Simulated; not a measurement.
**KCl (SMILES [Cl][K]) at 6 levels**

We compute a comparison of 6 runs (B3LYP/STO-3G, CAM-B3LYP/STO-3G, SVWN5/STO-3G, revPBE/STO-3G, wB97M-V/STO-3G, CCSD(T)/STO-3G) of KCl. 

The calculation is run with an electronic-structure code.

37 further runs of the same task are left out: 9 that didn't finish, 28 set aside as unsound or not needed.

### 1 Starting point

KCl: 2 atoms, total charge 0, spin state singlet. As SMILES, `[Cl][K]`. The K2–Cl1 distance was set to 5.369 Å, away from the relaxed value.

### 2 A single-point energy at B3LYP/STO-3G (run 1)

Contents of in.yaml:

```yaml
basis:
  gaussian:
    orbitals: STO-3G
crystal:
  periodic: [false, false, false]
  atoms:
    - {symbol: Cl, position_ang: [3.427624, -1.216671, 1.727237]}
    - {symbol: K, position_ang: [-1.142550, 0.405560, -0.575750]}
hamiltonian:
  xc: {name: B3LYP}
accuracy: high
```

Command:

```sh
$ dft run in.yaml --threads 1 --pin off --max-ram 3480MiB --events-out events.jsonl --progress --plain --runs-dir runs
```

The log of the run:

```text
Warning: RAYON_NUM_THREADS=1 ignored (pool sized by the plan → 1); use --threads N
Functional definition: B3LYP
  name "B3LYP"
  parameter a0 = 0.2
  parameter ax = 0.72
  parameter ac = 0.81
  exchange = (1 - a0 - ax)*slater_x + ax*b88_x + a0*exact_x
  correlation = (1 - ac)*vwn_rpa_c + ac*lyp_c
396 factors; integrals over basis functions are off by at most 3.1e-8 eV
mean field evaluation 1: about -28540.6671 eV, gradient 6.2e0 eV
mean field evaluation 2: about -28289.3410 eV, gradient 3.3e1 eV
mean field evaluation 4: about -28290.3240 eV, gradient 3.9e1 eV
mean field evaluation 8: about -28540.7996 eV, gradient 2.4e0 eV
mean field evaluation 16: about -28542.3466 eV, gradient 5.2e-9 eV
mean field -28542.34657854 eV, -1048.9118900640 hartree, gradient 5.6e-9 eV, S^2 0.000000; 1 other end points of the search recorded, 0 dependent functions left out
reference -28542.34661077 eV, -1048.9118912483 hartree; 18, 18 occupied and 4, 4 virtual orbitals, 396 factors
Total energy: -28542.34661077 eV, -1048.9118912483 hartree
```

It took 1.8 s on 1 thread of Arm Neoverse V1, shared host; peak memory 0.1 GiB.

### 3 The energy at CAM-B3LYP/STO-3G (run 2)

Contents of job.yaml:

```yaml
crystal:
  periodic: [false, false, false]
  atoms:
    - {symbol: Cl, position_ang: [3.427624, -1.216671, 1.727237]}
    - {symbol: K, position_ang: [-1.142550, 0.405560, -0.575750]}
basis:
  gaussian:
    orbitals: STO-3G
total_charge: 0
hamiltonian:
  xc: {name: CAM-B3LYP}
accuracy: high
```

Command:

```sh
$ dft run job.yaml --threads 1 --pin off --max-ram 3480MiB --events-out events.jsonl --progress --plain --runs-dir runs
```

The log of the run:

```text
Warning: RAYON_NUM_THREADS=1 ignored (pool sized by the plan → 1); use --threads N
Functional definition: CAM-B3LYP
  name "CAM-B3LYP"
  parameter alpha = 0.19
  parameter beta = 0.46
  parameter omega = 0.33/bohr
  parameter ac = 0.81
  exchange = (1 - alpha - beta)*b88_x + beta*b88_x_sr(omega) + alpha*exact_x + beta*exact_x_lr(omega)
  correlation = (1 - ac)*vwn5_c + ac*lyp_c
396 factors; integrals over basis functions are off by at most 3.1e-8 eV
143 factors; integrals over basis functions are off by at most 1.7e-9 eV
mean field evaluation 1: about -28540.6301 eV, gradient 6.1e0 eV
mean field evaluation 2: about -28524.1984 eV, gradient 1.5e1 eV
mean field evaluation 4: about -28524.5509 eV, gradient 1.3e1 eV
mean field evaluation 8: about -28540.7379 eV, gradient 2.6e0 eV
mean field evaluation 16: about -28541.7003 eV, gradient 7.5e-9 eV
mean field -28541.70027790 eV, -1048.8881389536 hartree, gradient 1.5e-8 eV, S^2 0.000000; 1 other end points of the search recorded, 0 dependent functions left out
reference -28541.70029360 eV, -1048.8881395305 hartree; 18, 18 occupied and 4, 4 virtual orbitals, 396 factors
Total energy: -28541.70029360 eV, -1048.8881395305 hartree
```

It took 2.3 s on 1 thread of Arm Neoverse V1, shared host; peak memory 0.1 GiB.

Runs 3 to 4 aren't shown in full; the table further down has their settings and results.

### 4 A single-point energy at wB97M-V/STO-3G (run 5)

Contents of in.yaml:

```yaml
crystal:
  periodic: [false, false, false]
  atoms:
    - {symbol: Cl, position_ang: [3.427624, -1.216671, 1.727237]}
    - {symbol: K, position_ang: [-1.142550, 0.405560, -0.575750]}
basis:
  gaussian:
    orbitals: STO-3G
hamiltonian:
  xc: {name: wB97M-V}
accuracy: high
```

Command:

```sh
$ dft run in.yaml --threads 1 --pin off --max-ram 3480MiB --events-out events.jsonl --progress --plain --runs-dir runs
```

The log of the run, cut to the lines that bear on the results:

```text
Warning: RAYON_NUM_THREADS=1 ignored (pool sized by the plan → 1); use --threads N
Functional definition: wB97M-V
  name "wB97M-V"
[...]
  gx(w, u) = 1 - cx + cx01*u + cx10*w
  gss(w, u) = css00 + css04*u^4 + css10*w + css20*w^2 + css43*w^4*u^3
  gos(w, u) = cos00 + cos10*w + (cos20 + cos21*u)*w^2 + (cos60 + cos61*u)*w^6
[...]
      + integral(e_c_pw_mod_opposite_spin*gos(b97_w_opposite, b97_u_opposite)) + vv10(b, c)
396 factors; integrals over basis functions are off by at most 3.1e-8 eV
143 factors; integrals over basis functions are off by at most 7.2e-10 eV
[...]
mean field -28544.68622842 eV, -1048.9978706113 hartree, gradient 5.5e-8 eV, S^2 0.000000; 1 other end points of the search recorded, 0 dependent functions left out
reference -28544.68623153 eV, -1048.9978707257 hartree; 18, 18 occupied and 4, 4 virtual orbitals, 396 factors
Total energy: -28544.68623153 eV, -1048.9978707257 hartree
```

It took 34 s on 1 thread of Arm Neoverse V1, shared host; peak memory 0.35 GiB.

### 5 A single-point energy at CCSD(T)/STO-3G (run 6)

Contents of molecule.yaml:

```yaml
crystal:
  periodic: [false, false, false]
  atoms:
    - symbol: Cl
      position_ang: [3.427624, -1.216671, 1.727237]
    - symbol: K
      position_ang: [-1.142550, 0.405560, -0.575750]
basis:
  gaussian: {orbitals: STO-3G}
correlation: {method: ccsd_t, frozen_orbitals: {Cl: 5, K: 5}}
accuracy: high
scf: {omitted_lower_state_checks: [cluster_reference, increment]}
```

Command:

```sh
$ dft run molecule.yaml --threads 1 --pin off --max-ram 3480MiB --events-out events.jsonl --progress --plain --runs-dir runs
```

The log of the run, cut to the lines that bear on the results:

```text
Warning: RAYON_NUM_THREADS=1 ignored (pool sized by the plan → 1); use --threads N
Functional definition: HF
  name "HF"
[...]
396 factors; integrals over basis functions are off by at most 3.1e-8 eV
[...]
mean field -28506.42384770 eV, -1047.5917540548 hartree, gradient 4.4e-8 eV, S^2 0.000000; 4 other end points of the search recorded, 0 dependent functions left out; unrestricted orbitals would lower it
10 core orbitals not correlated: weight in the atoms' cores, before any rotation towards them, 1.000 or more for the frozen orbitals, at most 0.000 for the correlated occupied ones
reference -28506.42384770 eV, -1047.5917540548 hartree; 8, 8 occupied and 4, 4 virtual orbitals, 396 factors
second order -0.47850353 eV of doubles, -0.00000000 eV of singles
cycle   1  -0.23143504 eV  change    2.5e-1 eV  update   3.8e-1
[...]
cycle  25  -0.25318883 eV  change   4.1e-10 eV  update  5.6e-10
perturbative correction -0.00890361 eV, -0.0003272016 hartree
Total energy: -28506.68594014 eV, -1047.6013857743 hartree
Checks for a lower state left out: cluster_reference, increment
```

Wall time 0.34 s (1 thread of Arm Neoverse V1, shared host).

### 6 Overview of the runs

| run | level | frozen core orbitals | energy (Eh) | wall time |
| --- | --- | --- | --- | --- |
| 1 | B3LYP/STO-3G | – | -1048.911891 | 1.8 s |
| 2 | CAM-B3LYP/STO-3G | – | -1048.888140 | 2.3 s |
| 3 | SVWN5/STO-3G | – | -1045.605996 | 1.4 s |
| 4 | revPBE/STO-3G | – | -1048.741929 | 1.7 s |
| 5 | wB97M-V/STO-3G | – | -1048.997871 | 34 s |
| 6 | CCSD(T)/STO-3G | 10 | -1047.601386 | 0.34 s |

### 7 Outcome

| quantity | value |
| --- | --- |
| run 6: total energy | -1047.60139 Eh |
| run 6: correlation energy (10 core orbitals frozen) | -9.6 mEh |
| run 6: (T) correction | -0.33 mEh |
| run 6: T1 diagnostic | 0.081 |

In words: Totals of different functionals can't be ranked against each other. In run 6 the T1 diagnostic is large, so a single reference may not serve. In run 6 the log says that unrestricted orbitals would lower the reference, so the values rest on an unstable closed-shell determinant (other closed-shell runs at this shape may share the fault). In runs 1, 2, 3, 4, 5, 6 the basis is minimal, so the values are rough. All runs together took 42 s, the longest 34 s.
